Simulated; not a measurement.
# Mg4H9O8: the cost of one run

Program: an electronic-structure code. Level of theory: DFT PBEsol, plane waves, PAW, scalar-relativistic, no spin polarisation. These are calculated values, not measurements.

### 1 Starting point

The cell holds 21 atoms (H9Mg4O8): a = 5.447 Å, b = 6.290 Å, c = 4.740 Å, α = 90.00°, β = 90.00°, γ = 90.00°.

The coordinates stand in the first input below.

### 2 Relaxing end A

input.yaml reads:

```yaml
crystal:
  lattice:
    - [-5.4473, 0.0, 0.0]
    - [0.0, -6.29, 0.0]
    - [0.0, 0.0, 4.74]
  atoms:
    - { symbol: Mg, position: [0.5, 0.25, 0.0] }
    - { symbol: H, position: [0.1431, 0.25, 0.5805] }
    - { symbol: H, position: [0.8569, 0.25, 0.4195] }
    - { symbol: O, position: [0.1667, 0.25, 0.7806] }
    - { symbol: O, position: [0.8333, 0.25, 0.2194] }
    - { symbol: Mg, position: [0.0, 0.0, 0.0] }
    - { symbol: H, position: [0.6431, 0.0, 0.5805] }
    - { symbol: H, position: [0.3569, 0.0, 0.4195] }
    - { symbol: O, position: [0.6667, 0.0, 0.7806] }
    - { symbol: O, position: [0.3333, 0.0, 0.2194] }
    - { symbol: Mg, position: [0.5, 0.75, 0.0] }
    - { symbol: H, position: [0.1431, 0.75, 0.5805] }
    - { symbol: H, position: [0.8569, 0.75, 0.4195] }
    - { symbol: O, position: [0.1667, 0.75, 0.7806] }
    - { symbol: O, position: [0.8333, 0.75, 0.2194] }
    - { symbol: Mg, position: [0.0, 0.5, 0.0] }
    - { symbol: H, position: [0.6431, 0.5, 0.5805] }
    - { symbol: H, position: [0.3569, 0.5, 0.4195] }
    - { symbol: O, position: [0.6667, 0.5, 0.7806] }
    - { symbol: O, position: [0.3333, 0.5, 0.2194] }
    - { symbol: H, position: [0.1250412, 0.7701569, 0.1586137] }
total_charge: 1
basis:
  ecutwfc: 420.0
kpoints:
  mp_grid: { grid: [2, 2, 2] }
hamiltonian:
  xc: pbesol
scf:
  occupations: { method: gaussian, width: 0.02 }
  lower_state_search: "off"
relax:
  f_tol: 0.03
  max_steps: 60
  adjacent_minimum: "off"
```

Started as:

```bash
$ dft run input.yaml --threads 1 --pin off --max-ram 3072MiB --backend cpu --events-out ev --progress --plain --runs-dir out
```

**Question.** How long does this run take on 1 thread of an x86-64 CPU, shared host, and how much memory does it need?

About 49 s, with a peak of 0.46 GiB.
